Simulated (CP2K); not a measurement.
# Si3H7O (SMILES [SiH3]O[SiH][SiH3]) at GFN2-xTB

What is the vertical electron affinity of Si3H7O at GFN2-xTB? 

The calculation is run with CP2K 2026.2.

## (1) The molecule

Si3H7O has 11 atoms, charge 0, and is taken as a doublet. SMILES: `[SiH3]O[SiH][SiH3]`. The shape is that of a PBE0-D4/def2-TZVP optimisation. This is one conformer, not always the lowest.

Bond lengths: Si1–O2 1.639 Å, O2–Si3 1.643 Å, Si3–Si4 2.341 Å, Si1–H5 1.485 Å, Si1–H6 1.482 Å, Si1–H7 1.487 Å, Si3–H8 1.492 Å, Si4–H9 1.491 Å, Si4–H10 1.488 Å, Si4–H11 1.488 Å. Some angles: Si1–O2–Si3 144.1°, O2–Si3–Si4 113.0°, O2–Si1–H5 110.0°, O2–Si1–H6 108.2°, O2–Si1–H7 109.9°, O2–Si3–H8 107.0°, Si4–Si3–H8 113.2°, Si3–Si4–H9 113.8°, Si3–Si4–H10 107.4°, Si3–Si4–H11 109.3°.

## (2) Energy and forces at GFN2-xTB

Input file job.inp:

```
&global
    project job
    run_type ENERGY_FORCE
    print_level MEDIUM
&end

&force_eval
    method QUICKSTEP
    &dft
        multiplicity 2
        spin_polarized T
        &qs
            method XTB
            eps_default 1.0E-10
            &xtb
                gfn_type TBLITE
                &tblite
                    method GFN2
                &end
                check_atomic_charges F
            &end
        &end
        ! cluster boundary conditions
        &poisson
            periodic NONE
            poisson_solver ANALYTIC
        &end
        &scf
            scf_guess ATOMIC
            eps_scf 1.0E-06
            max_scf 150
            added_mos 4
            &diagonalization
                algorithm STANDARD
            &end
            &mixing
                method DIRECT_P_MIXING
                alpha 0.4
            &end
        &end
        &print
            &moments
                periodic F
                reference COM
                max_moment 1
            &end
            &mo ON
                energies T
                occupation_numbers T
                ndigits 6
                &each
                    qs_scf 0
                &end
                add_last NUMERIC
            &end
            &hirshfeld OFF
            &end
        &end
    &end
    &subsys
        ! box in angstrom
        &cell
            abc 13.5 12.4 11
            periodic NONE
        &end
        &coord
            Si     4.846000     7.534100     5.457250
            O      5.343200     6.068900     5.998750
            Si     6.445600     4.870900     5.776050
            Si     8.590600     5.679400     5.298850
            H      4.050200     7.373200     4.213950
            H      4.011000     8.157700     6.510850
            H      6.025200     8.394800     5.173850
            H      6.399400     4.005200     6.990850
            H      9.138800     6.586800     6.346950
            H      9.489000     4.501600     5.159250
            H      8.560900     6.420000     4.009150
        &end
    &end
    &print
        &forces ON
        &end
    &end
&end
```

Started as:

```bash
$ OMP_NUM_THREADS=1 cp2k.psmp -i job.inp -o job.out
```

Log:

```text
CP2K| version string:                                       CP2K version 2026.2
[...]
 GLOBAL| Method name                                                        CP2K
[...]
 GLOBAL| Run type                                                   ENERGY_FORCE
[...]
                             - Atoms:                                         11
[...]
                             - Spherical basis functions:                     38
[...]
 Number of electrons:                                                         13
[...]
  *** SCF run converged in    16 steps ***
[...]
  Fermi energy:                                                -0.28094744316435
[...]
 TB_DIPOLE| Moment [Debye]          0.17207445      -0.72698653      -0.67624436
 TB_DIPOLE| Derivative [a.u.]       0.00000000       0.00000000       0.00000000
[...]
 ENERGY| Total FORCE_EVAL ( QS ) energy [hartree]            -12.870174864975878
 FORCES| Atomic forces [hartree/bohr]
 FORCES|   Atom     x               y               z               |f|
 FORCES|      1 -1.44370493E-03  1.57116999E-03  7.69752487E-04   2.26834255E-03
 FORCES|      2 -3.10595665E-03  1.30415028E-02 -3.89506883E-03   1.39606348E-02
 FORCES|      3  1.71266415E-02 -4.60578928E-03 -1.01226535E-03   1.77640036E-02
 FORCES|      4 -1.07655764E-02 -2.20436842E-03  1.44448224E-03   1.10834743E-02
 FORCES|      5  4.87449260E-03 -1.93870201E-03  6.45588055E-03   8.31851173E-03
 FORCES|      6  5.16945485E-03 -6.72166935E-03 -3.19000925E-03   9.05981575E-03
 FORCES|      7 -4.67092803E-03 -6.35237979E-03  2.04458671E-03   8.14558976E-03
 FORCES|      8 -5.62323346E-03  6.88201020E-03 -3.21228954E-03   9.44995360E-03
 FORCES|      9  4.06632762E-04 -4.11795383E-03 -6.82052130E-03   7.97761899E-03
 FORCES|     10 -4.08472798E-03  7.27856625E-03  1.09275301E-03   8.41763853E-03
 FORCES|     11  2.11690574E-03 -2.83238655E-03  6.32269927E-03   7.24432395E-03
 FORCES| Sum    -3.38271078E-17 -3.98986399E-17 -3.55618313E-17
 FORCES| Total atomic force                                       6.32520239E-17
[...]
```

Run time: 1.1 s. Hardware: 1 thread of Intel Xeon 6975P-C (Granite Rapids), shared host; peak memory 0.19 GiB.

## (3) The singlet anion, same level

Input file molecule.inp:

```
&GLOBAL
   PROJECT_NAME molecule
   RUN_TYPE ENERGY_FORCE
   PRINT_LEVEL MEDIUM
&END GLOBAL
&FORCE_EVAL
   METHOD Quickstep
   &DFT
      CHARGE -1
      &QS
         METHOD XTB
         EPS_DEFAULT 1.0E-10
         &XTB
            GFN_TYPE TBLITE
            &TBLITE
               METHOD GFN2
            &END TBLITE
            CHECK_ATOMIC_CHARGES F
         &END XTB
      &END QS
      &POISSON
         PERIODIC NONE
         POISSON_SOLVER ANALYTIC
      &END POISSON
      &SCF
         SCF_GUESS ATOMIC
         EPS_SCF 1.0E-06
         MAX_SCF 150
         ADDED_MOS 8
         &DIAGONALIZATION
            ALGORITHM STANDARD
         &END DIAGONALIZATION
         &MIXING
            METHOD DIRECT_P_MIXING
            ALPHA 0.4
         &END MIXING
      &END SCF
      &PRINT
         &MOMENTS
            PERIODIC F
            REFERENCE COM
            MAX_MOMENT 1
         &END MOMENTS
         &MO ON
            ENERGIES T
            OCCUPATION_NUMBERS T
            NDIGITS 6
            &EACH
               QS_SCF 0
            &END EACH
            ADD_LAST NUMERIC
         &END MO
         &HIRSHFELD OFF
         &END HIRSHFELD
      &END PRINT
   &END DFT
   &SUBSYS
      ! vacuum box
      &CELL
         ABC 13.5 12.4 11
         PERIODIC NONE
      &END CELL
      &COORD
         Si     4.846000     7.534100     5.457250
         O      5.343200     6.068900     5.998750
         Si     6.445600     4.870900     5.776050
         Si     8.590600     5.679400     5.298850
         H      4.050200     7.373200     4.213950
         H      4.011000     8.157700     6.510850
         H      6.025200     8.394800     5.173850
         H      6.399400     4.005200     6.990850
         H      9.138800     6.586800     6.346950
         H      9.489000     4.501600     5.159250
         H      8.560900     6.420000     4.009150
      &END COORD
   &END SUBSYS
   &PRINT
      &FORCES ON
      &END FORCES
   &END PRINT
&END FORCE_EVAL
```

Started as:

```bash
$ OMP_NUM_THREADS=1 cp2k.psmp -i molecule.inp -o molecule.out
```

Log:

```text
CP2K| version string:                                       CP2K version 2026.2
[...]
 GLOBAL| Method name                                                        CP2K
[...]
 GLOBAL| Run type                                                   ENERGY_FORCE
[...]
                             - Atoms:                                         11
[...]
                             - Spherical basis functions:                     38
[...]
 Number of electrons:                                                         26
[...]
  *** SCF run converged in    24 steps ***
[...]
  Fermi energy:                                                -0.05231812069336
[...]
 TB_DIPOLE| Moment [Debye]         -2.66045525       0.72257693      -0.83767099
 TB_DIPOLE| Derivative [a.u.]       0.00000000       0.00000000       0.00000000
[...]
 ENERGY| Total FORCE_EVAL ( QS ) energy [hartree]            -13.045670059125166
 FORCES| Atomic forces [hartree/bohr]
 FORCES|   Atom     x               y               z               |f|
 FORCES|      1  1.85528097E-02 -3.87787171E-02  1.38416648E-02   4.51617906E-02
 FORCES|      2 -3.40925998E-02  6.86391999E-02 -1.01254825E-03   7.66463983E-02
 FORCES|      3  3.77194367E-02 -3.87471137E-02 -4.21951004E-02   6.85895125E-02
 FORCES|      4 -3.71129550E-02 -6.06329603E-03  2.09282291E-02   4.30363307E-02
 FORCES|      5  1.47881340E-03  1.99579117E-03  3.19597094E-03   4.04775268E-03
 FORCES|      6  1.61216212E-03 -2.36869651E-03 -2.06964278E-03   3.53457368E-03
 FORCES|      7 -5.62944389E-03 -1.46077340E-03  6.67819478E-04   5.85409944E-03
 FORCES|      8  8.58899723E-04  1.07614487E-02  1.13765054E-02   1.56834742E-02
 FORCES|      9  1.13057470E-02  8.50995716E-04 -8.42390198E-03   1.41246675E-02
 FORCES|     10  5.46054235E-04  6.31631549E-03 -3.73573458E-04   6.35087188E-03
 FORCES|     11  4.76107587E-03 -1.14515419E-03  4.06457712E-03   6.36396171E-03
 FORCES| Sum     5.29090660E-17  1.19045399E-16  5.29090660E-17
 FORCES| Total atomic force                                       1.40607772E-16
[...]
```

Wall time 1.1 s (1 thread of Intel Xeon 6975P-C (Granite Rapids), shared host); peak memory 0.19 GiB.

## (4) Results

At GFN2-xTB:

| quantity | value |
| --- | --- |
| doublet Si3H7O: total energy | -12.87017 Eh |
| doublet Si3H7O: dipole moment (from atomic charges alone) | 1.01 D |
| doublet Si3H7O: HOMO energy (highest over α and β) | -7.89 eV |
| doublet Si3H7O: LUMO energy (lowest over α and β) | -7.40 eV |
| doublet Si3H7O: largest force on an atom | 0.913 eV/Å |
| singlet anion: total energy | -13.04567 Eh |
| singlet anion: HOMO energy | -2.21 eV |
| singlet anion: LUMO energy | -0.64 eV |
| singlet anion: HOMO–LUMO gap | 1.57 eV |
| singlet anion: largest force on an atom | 3.941 eV/Å |
| vertical electron affinity (to the singlet anion) | 4.775 eV |

What this shows: At fixed nuclei the extra electron is bound by 4.78 eV (110 kcal/mol). The largest force (doublet Si3H7O) is 0.91 eV/Å: the shape isn't a stationary point for this species at this level. A minimal valence basis can't be trusted even for the sign of an electron affinity. xTB total energies overstate such differences by several eV unless an empirical shift is taken off; none is applied here. The dipole (doublet Si3H7O) comes from point charges on the atoms alone, without atomic dipoles, so it is partial.
